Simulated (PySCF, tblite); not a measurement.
**C₃H₁₂AsBO: geometry, infrared bands and NMR shifts**

Wanted: the infrared bands and NMR shifts of C₃H₁₂AsBO (`[H][As@OH2+]([H])([H])[B@@H-](O)C(C)C`), by calculation.

Programs: tblite 0.8.0 and PySCF 2.14.0, with density-fitted response routines of our own. Each step states its level of theory. These are calculated values for one molecule in the gas phase, unless marked as measured. Atoms are numbered from 0 throughout.

## 1. Starting geometry

18 atoms, charge 0, multiplicity 1; geometry from: force field or distance geometry start.

Bonds of the start (Å): C0–C1 1.54, C1–C2 1.51, C1–B3 1.63, B3–O4 1.46, B3–As5 2.06, C0–H6 1.11, C0–H7 1.12, C0–H8 1.11, C1–H9 1.12, C2–H10 1.12, C2–H11 1.12, C2–H12 1.10, B3–H13 1.19, O4–H14 0.99, As5–H15 1.57, As5–H16 1.57, As5–H17 1.56.

## 2. Geometry optimisation with GFN2-xTB

What the job is given:

```
{"job": {"kind": "relax", "xc": "GFN2-xTB", "basis": "xTB"}, "charge": 0, "multiplicity": 1}
C     -0.727800     0.581400     1.409300
C     -0.668100    -0.374300     0.207200
C     -1.981200    -0.381400    -0.547900
B      0.574000    -0.020800    -0.783100
O      0.523300     1.388500    -1.170200
As     2.373100    -0.425600     0.133100
H     -1.566300     0.291300     2.082200
H     -0.907600     1.632000     1.074700
H      0.209300     0.548100     2.000200
H     -0.504200    -1.406500     0.615800
H     -2.207400     0.627400    -0.972400
H     -2.827000    -0.667500     0.127600
H     -1.964100    -1.114000    -1.371900
H      0.505600    -0.720600    -1.748700
H      1.198000     1.498000    -1.892800
H      2.042200    -1.699800     0.988100
H      2.618000     0.897700     0.943600
H      3.301200    -0.647600    -1.106400
```

Command:

```bash
OMP_NUM_THREADS=1 python probes_run.py task.json out
```

This one command runs all jobs of the session in turn.

The program printed:

```text
step      E/eV     max force
  0    -548.22315    1.871
  1    -548.48875    1.501
  2    -548.86455    1.738
  3    -549.19408    1.317
  4    -549.40071    1.138
  5    -549.50464    1.004
  6    -549.60224    0.794
  7    -549.69675    0.923
  8    -549.83204    1.049
  9    -549.98796    1.046
 10    -550.13429    1.116
 11    -550.25894    0.945
 12    -550.33865    0.784
 13    -550.40405    0.577
 14    -550.44919    0.704
 15    -550.47585    0.492
 16    -550.48883    0.376
 17    -550.49810    0.328
 18    -550.50716    0.287
 19    -550.51472    0.292
 20    -550.52062    0.156
 21    -550.52543    0.177
 22    -550.52966    0.152
 23    -550.53329    0.166
 24    -550.53659    0.129
 25    -550.54027    0.180
 26    -550.54454    0.209
 27    -550.54899    0.180
 28    -550.55327    0.138
 29    -550.55736    0.184
 30    -550.56134    0.208
 31    -550.56490    0.177
 32    -550.56762    0.119
 33    -550.56964    0.087
 34    -550.57126    0.083
 35    -550.57259    0.084
 36    -550.57379    0.098
 37    -550.57496    0.093
 38    -550.57614    0.107
 39    -550.57731    0.103
 40    -550.57845    0.085
 41    -550.57970    0.114
 42    -550.58141    0.128
 43    -550.58401    0.126
 44    -550.58757    0.127
 45    -550.59131    0.114
 46    -550.59453    0.114
 47    -550.59716    0.121
 48    -550.59915    0.157
 49    -550.60185    0.138
 50    -550.60624    0.181
 51    -550.61007    0.143
 52    -550.61437    0.195
 53    -550.62047    0.234
 54    -550.62136    0.567
 55    -550.63564    0.300
 56    -550.64607    0.252
 57    -550.65889    0.515
 58    -550.66859    0.257
 59    -550.67945    0.217
 60    -550.69235    0.637
 61    -550.70495    0.409
 62    -550.71398    0.329
 63    -550.72230    0.586
 64    -550.73192    0.256
 65    -550.73533    0.214
 66    -550.74204    0.297
 67    -550.74765    0.261
 68    -550.75482    0.163
 69    -550.75732    0.154
 70    -550.76145    0.210
 71    -550.76498    0.173
 72    -550.76833    0.250
 73    -550.77232    0.224
 74    -550.77588    0.251
 75    -550.78038    0.162
 76    -550.78524    0.284
 77    -550.78923    0.177
 78    -550.79190    0.192
 79    -550.79472    0.118
 80    -550.79721    0.114
 81    -550.79946    0.142
 82    -550.80133    0.098
 83    -550.80204    0.042
 84    -550.80239    0.046
 85    -550.80270    0.058
 86    -550.80316    0.077
 87    -550.80407    0.085
 88    -550.80503    0.070
 89    -550.80570    0.049
 90    -550.80620    0.048
 91    -550.80671    0.059
 92    -550.80726    0.065
 93    -550.80780    0.049
 94    -550.80822    0.042
 95    -550.80858    0.044
 96    -550.80891    0.046
 97    -550.80927    0.034
 98    -550.80946    0.030
 99    -550.80959    0.029
100    -550.80971    0.028
101    -550.80989    0.030
102    -550.81015    0.033
103    -550.81049    0.037
104    -550.81090    0.043
105    -550.81139    0.046
106    -550.81190    0.048
107    -550.81232    0.043
108    -550.81259    0.033
109    -550.81279    0.030
110    -550.81301    0.039
111    -550.81326    0.032
112    -550.81352    0.050
113    -550.81373    0.035
114    -550.81385    0.033
115    -550.81392    0.030
116    -550.81404    0.022
117    -550.81415    0.020
118    -550.81425    0.018
119    -550.81434    0.020
120    -550.81442    0.018
121    -550.81449    0.017
122    -550.81453    0.014
123    -550.81457    0.018
124    -550.81463    0.016
125    -550.81472    0.022
126    -550.81486    0.033
127    -550.81507    0.043
128    -550.81531    0.045
129    -550.81555    0.040
130    -550.81577    0.027
131    -550.81595    0.020
132    -550.81607    0.035
133    -550.81615    0.015
134    -550.81620    0.012
135    -550.81622    0.010
136    -550.81624    0.009
```

The steps of the relaxation: (not every step is listed)

| step | energy from step 0 (eV) | largest force (eV/Å) |
| --- | --- | --- |
| 0 | 0.0000 | 1.8711 |
| 1 | -0.2656 | 1.5009 |
| 2 | -0.6414 | 1.7383 |
| 3 | -0.9709 | 1.3167 |
| 4 | -1.1776 | 1.1383 |
| 5 | -1.2815 | 1.0042 |
| 6 | -1.3791 | 0.7943 |
| 7 | -1.4736 | 0.9227 |
| 8 | -1.6089 | 1.0495 |
| 20 | -2.2975 | 0.1555 |
| 32 | -2.3445 | 0.1195 |
| 44 | -2.3644 | 0.1267 |
| 56 | -2.4229 | 0.2522 |
| 68 | -2.5317 | 0.1630 |
| 80 | -2.5741 | 0.1141 |
| 92 | -2.5841 | 0.0652 |
| 104 | -2.5877 | 0.0427 |
| 116 | -2.5909 | 0.0221 |
| 128 | -2.5922 | 0.0455 |
| 131 | -2.5928 | 0.0201 |
| 132 | -2.5929 | 0.0348 |
| 133 | -2.5930 | 0.0146 |
| 134 | -2.5930 | 0.0119 |
| 135 | -2.5931 | 0.0099 |
| 136 | -2.5931 | 0.0095 |

Close pairs (by a distance rule), those that changed most:

| bond | before (Å) | after (Å) | change (Å) |
| --- | --- | --- | --- |
| B3–As5 | 2.059 | 3.770 | +1.711 |
| B3–O4 | 1.462 | 1.335 | -0.128 |
| As5–H16 | 1.571 | 1.494 | -0.077 |
| As5–H17 | 1.564 | 1.493 | -0.071 |
| As5–H15 | 1.570 | 1.509 | -0.061 |
| O4–H14 | 0.995 | 0.958 | -0.036 |
| C1–B3 | 1.627 | 1.595 | -0.033 |
| C2–H11 | 1.120 | 1.089 | -0.031 |

The final coordinates are the input of the step that follows.

## 3. Vibrational analysis with GFN2-xTB

What the job is given:

```
{"job": {"kind": "ir", "xc": "GFN2-xTB", "basis": "xTB"}, "charge": 0, "multiplicity": 1}
C     -0.872867     0.642255     1.156178
C     -0.940629    -0.226506    -0.109570
C     -2.401808    -0.508253    -0.465498
B     -0.116136     0.486109    -1.274066
O      1.206382     0.306628    -1.263490
As     2.748546    -0.866215     0.770260
H     -1.416141     0.168326     1.971667
H     -1.313080     1.620484     0.972904
H      0.164541     0.778776     1.462122
H     -0.454033    -1.178856     0.136052
H     -2.924977     0.421308    -0.679325
H     -2.910853    -1.006271     0.357794
H     -2.466575    -1.145591    -1.344159
H     -0.633244     1.165443    -2.090541
H      1.721377     0.750623    -1.938659
H      3.900323    -1.161277     1.699045
H      2.983479     0.592091     0.993343
H      3.716936    -0.832758    -0.365716
```

The program printed:

```text
mode    cm-1     km/mol
  1      41.0      0.29
  2      54.4      0.26
  3      63.6      0.16
  4      81.4      0.22
  5     138.4      6.74
  6     211.8      0.46
  7     219.1      2.64
  8     223.9      2.83
  9     232.7      0.20
 10     240.5      1.78
 11     315.1      5.08
 12     335.9      1.24
 13     464.0      1.80
 14     626.6     37.57
 15     804.9     63.41
 16     813.6    111.20
 17     941.5     10.98
 18     949.8     21.27
 19     980.7     52.90
 20     991.5      2.72
 21    1012.7    282.32
 22    1039.9    120.53
 23    1045.4    102.03
 24    1080.1     16.00
 25    1120.4     89.71
 26    1127.0     17.32
 27    1178.8     21.26
 28    1253.6     89.87
 29    1289.9     32.05
 30    1338.0    130.41
 31    1395.8      4.33
 32    1414.8      0.78
 33    1491.1      0.62
 34    1499.2      1.64
 35    1507.7      2.50
 36    1509.8      3.31
 37    1891.2    854.03
 38    1971.3    893.01
 39    1985.7    454.62
 40    2530.8    191.60
 41    2909.0     66.40
 42    2996.1     56.17
 43    3013.7     13.10
 44    3018.0     73.40
 45    3023.9      7.80
 46    3031.0     79.87
 47    3037.2     34.95
 48    3583.7     14.56
```

The strongest bands and the atoms that carry them (share of the mass-weighted mode):

| cm⁻¹ | km/mol | atoms |
| --- | --- | --- |
| 814 | 111.2 | H13 34 %, B3 25 %, H14 13 % |
| 1013 | 282.3 | H17 36 %, H16 36 %, H15 23 % |
| 1040 | 120.5 | H16 43 %, H17 30 %, H15 26 % |
| 1338 | 130.4 | B3 34 %, H9 22 %, C1 20 % |
| 1891 | 854.0 | H15 98 % |
| 1971 | 893.0 | H16 65 %, H17 34 % |
| 1986 | 454.6 | H17 65 %, H16 33 % |
| 2531 | 191.6 | H13 92 % |

The optimised geometry no longer has the bonds of the starting formula, so what follows describes that rearranged structure.

## 4. Nuclear shieldings: PBE0/pcSseg-1

Same as in step 3 but for these lines:

```diff
@@ -1,2 +1,2 @@
-{"job": {"kind": "ir", "xc": "GFN2-xTB", "basis": "xTB"}, "charge": 0, "multiplicity": 1}
+{"job": {"kind": "nmr", "xc": "PBE0", "basis": "pcSseg-1"}, "charge": 0, "multiplicity": 1}
 C     -0.872867     0.642255     1.156178
```

With the program's defaults for keys left out, this is: GIAO PBE0/pcSseg-1 NMR shielding, non-relativistic, gas phase.

The program printed:

```text
coarse grid: 62896 points
cycle   1  E = -2456.6061885729  dE = -5.532e-01  |g| = 9.399e-01  |ddm| = 3.467e+00
cycle   2  E = -2456.5193402695  dE =  8.685e-02  |g| = 1.064e+00  |ddm| = 1.307e+00
cycle   3  E = -2456.7034302695  dE = -1.841e-01  |g| = 2.268e-01  |ddm| = 9.307e-01
cycle   4  E = -2456.7117025273  dE = -8.272e-03  |g| = 5.489e-02  |ddm| = 1.563e-01
cycle   5  E = -2456.7121862021  dE = -4.837e-04  |g| = 1.173e-02  |ddm| = 4.921e-02
cycle   6  E = -2456.7122197975  dE = -3.360e-05  |g| = 2.404e-03  |ddm| = 1.208e-02
cycle   7  E = -2456.7122208552  dE = -1.058e-06  |g| = 5.576e-04  |ddm| = 2.164e-03
final grid: 133584 points
cycle   8  E = -2456.7122553692  dE = -4.114e-08  |g| = 6.539e-04  |ddm| = 2.047e-03
cycle   9  E = -2456.7122553454  dE =  2.384e-08  |g| = 7.864e-04  |ddm| = 1.357e-03
cycle  10  E = -2456.7122554470  dE = -1.016e-07  |g| = 3.424e-05  |ddm| = 6.697e-04
cycle  11  E = -2456.7122554472  dE = -2.447e-10  |g| = 1.505e-05  |ddm| = 4.651e-05
converged SCF energy = -2456.7122554472

GIAO shielding tensors (ppm)
atom      isotropic    diamagn.    paramagn.     s11        s22        s33       span
  0 C      167.682     248.919     -81.238    148.164    168.597    186.284     38.120
  1 C      163.634     250.182     -86.548    157.939    164.202    168.761     10.822
  2 C      166.349     245.599     -79.250    154.113    158.822    186.111     31.998
  3 B       48.747     193.460    -144.713      3.755     48.291     94.196     90.442
  4 O      134.274     391.381    -257.107    -37.812    156.109    284.526    322.338
  5 As    1962.459    2874.757    -912.298   1869.766   1993.230   2024.381    154.615
  6 H       30.676      30.997      -0.321     27.060     28.306     36.660      9.600
  7 H       31.002      31.452      -0.451     27.553     28.694     36.758      9.205
  8 H       30.310      32.221      -1.911     24.130     29.795     37.004     12.874
  9 H       30.101      33.404      -3.303     24.644     29.906     35.753     11.109
 10 H       30.763      29.602       1.160     27.125     28.534     36.629      9.503
 11 H       30.722      29.273       1.449     26.499     28.800     36.867     10.368
 12 H       30.493      29.248       1.246     25.881     28.087     37.512     11.630
 13 H       26.384      31.197      -4.813     24.696     25.860     28.597      3.902
 14 H       25.749      31.544      -5.795     20.905     24.081     32.260     11.356
 15 H       29.623      28.125       1.498     22.174     23.085     43.608     21.434
 16 H       29.635      29.765      -0.130     23.027     25.241     40.638     17.611
 17 H       29.785      29.261       0.524     22.335     25.200     41.820     19.485
```

It took 65 s on 1 thread of Arm Neoverse N1, shared host; peak memory 0.97 GiB.

Shifts follow as δ = σ(reference) − σ, with reference shieldings (ppm) from runs at the same level and on the same kind of geometry: 1H TMS 31.72, 13C TMS 186.9, 17O H2O 336.1, 11B BF3·OEt2 100.1, 75As AsH3 1989. The references are single molecules in the gas phase, so shifts against H2O, NH3, PH3, H3PO4 or CFCl3 are not on the usual liquid scales and can be off by tens of ppm. Shifts against hydride references such as AlH4− lie on their own scale. Each atom is listed at this fixed geometry, with no averaging over motion; a spectrum would average atoms that exchange fast.

| atoms | σ (ppm) | δ (ppm) |
| --- | --- | --- |
| C1 | 163.6 | 23.3 |
| C2 | 166.3 | 20.6 |
| C0 | 167.7 | 19.2 |
| H14 | 25.75 | 5.97 |
| H13 | 26.38 | 5.33 |
| H15 | 29.62 | 2.09 |
| H16 | 29.64 | 2.08 |
| H17 | 29.79 | 1.93 |
| H9 | 30.10 | 1.62 |
| H8 | 30.31 | 1.41 |
| H12 | 30.49 | 1.22 |
| H6 | 30.68 | 1.04 |
| H11 | 30.72 | 0.99 |
| H10 | 30.76 | 0.95 |
| H7 | 31.00 | 0.72 |
| B3 | 48.7 | 51.3 |
| O4 | 134.3 | 201.8 |
| As5 | 1962 | 26 |

The run also stored atomic charges by several schemes (e):

| atoms | Mulliken | IAO | Hirshfeld | ESP fit |
| --- | --- | --- | --- | --- |
| C0 | -0.26 | -0.40 | -0.12 | -0.67 |
| C1 | -0.53 | -0.25 | -0.10 | 0.63 |
| C2 | -0.22 | -0.41 | -0.12 | -0.46 |
| B3 | 0.42 | 0.28 | 0.20 | 0.20 |
| O4 | -0.40 | -0.49 | -0.19 | -0.52 |
| As5 | -0.12 | 0.10 | 0.10 | -0.04 |

Mayer bond orders: C0–C1 1.03, C1–C2 1.04, C1–B3 0.93, B3–O4 1.30, B3–As5 -0.01.

The fields below are evaluated on a grid from the run's orbitals.

Frontier orbitals at PBE0/pcSseg-1, with the share of their density that lies nearest to each atom:

| orbital | energy (eV) | lies on |
| --- | --- | --- |
| HOMO | -7.43 | As5 52 %; H15 13 %; H16, H17 about 7 % each |
| LUMO | -0.01 | B3 46 %; H13 16 %; O4 13 % |

ELF in a plane through or near 5 of the atoms.

Values, 10 rows by 14 columns:
```
0.00 0.00 0.00 0.00 0.00 0.00 0.00 0.00 0.00 0.00 0.00 0.00 0.00 0.00
0.00 0.00 0.00 0.00 0.00 0.00 0.00 0.02 0.10 0.00 0.00 0.00 0.00 0.00
0.00 0.00 0.00 0.00 0.01 0.90 0.42 0.60 1.00 0.34 0.00 0.00 0.00 0.00
0.00 0.00 0.00 0.03 0.01 0.71 0.72 0.54 0.99 0.03 0.03 0.00 0.00 0.00
0.00 0.00 0.03 0.10 0.06 0.38 0.71 0.27 0.34 0.23 0.99 0.22 0.00 0.00
0.00 0.00 0.06 0.93 0.99 0.15 0.02 0.31 0.47 0.08 0.93 0.12 0.00 0.00
0.00 0.00 0.06 0.48 0.85 0.06 0.98 0.81 0.45 0.05 0.01 0.00 0.00 0.00
0.00 0.00 0.01 0.02 0.02 0.00 0.52 0.32 0.99 0.39 0.00 0.00 0.00 0.00
0.00 0.00 0.00 0.00 0.00 0.00 0.00 0.03 0.43 0.02 0.00 0.00 0.00 0.00
0.00 0.00 0.00 0.00 0.00 0.00 0.00 0.00 0.00 0.00 0.00 0.00 0.00 0.00
```
The map spans 13.5 Å across and 9.6 Å up, centred on the molecule. Atoms in the plane (x, y in Å): C0 (0.8, -1.2), H8 (-0.3, -1.3), H13 (1.0, 2.1), H14 (-1.4, 2.2), H16 (-3.1, -0.5).

On the surface of density 0.002 e/bohr³ the electrostatic potential runs from -0.67 to 2.34 V.

## 5. Results

| quantity | value |
| --- | --- |
| strongest single infrared mode (GFN2-xTB) | 1971 cm⁻¹, 893 km/mol |
| zero-point energy (GFN2-xTB) | 88.7 kcal/mol |
| 13C shifts against TMS (PBE0/pcSseg-1) | 23.3, 20.6, 19.2 ppm |
| 1H shifts against TMS (PBE0/pcSseg-1) | 5.97, 5.33, 2.09, 2.08, 1.93, 1.62, 1.41, 1.22, 1.04, 0.99, 0.95, 0.72 ppm |
| 11B shifts against BF3·OEt2 (PBE0/pcSseg-1) | 51.3 ppm |
| 17O shifts against H2O (PBE0/pcSseg-1) | 201.8 ppm |
| 75As shifts against AsH3 (PBE0/pcSseg-1) | 26 ppm |
| surface potential, least and greatest | -0.67 V and 2.34 V |

In words: Relaxing lowered the energy by 2.593 eV in 136 steps; the close pair that moved most is B3–As5, from 2.059 to 3.770 Å. All 48 modes are real, so the xTB geometry is a minimum. The strongest single mode, at 1971 cm⁻¹, moves mainly H16 and H17. GFN2-xTB is a fitted tight-binding method: band positions and strengths are rough. Its intensities can rank the bands wrongly. The structure rearranged or came apart on optimisation; the results belong to the end geometry, not to the formula as drawn. Shifts at one fixed geometry are not the observed spectrum, which averages over the motion. At PBE0/pcSseg-1: Shielding is most anisotropic at O4 (span 322 ppm, paramagnetic term -257 ppm). Spin-orbit coupling is left out, which matters for shieldings and couplings at and beside the heavy atoms.
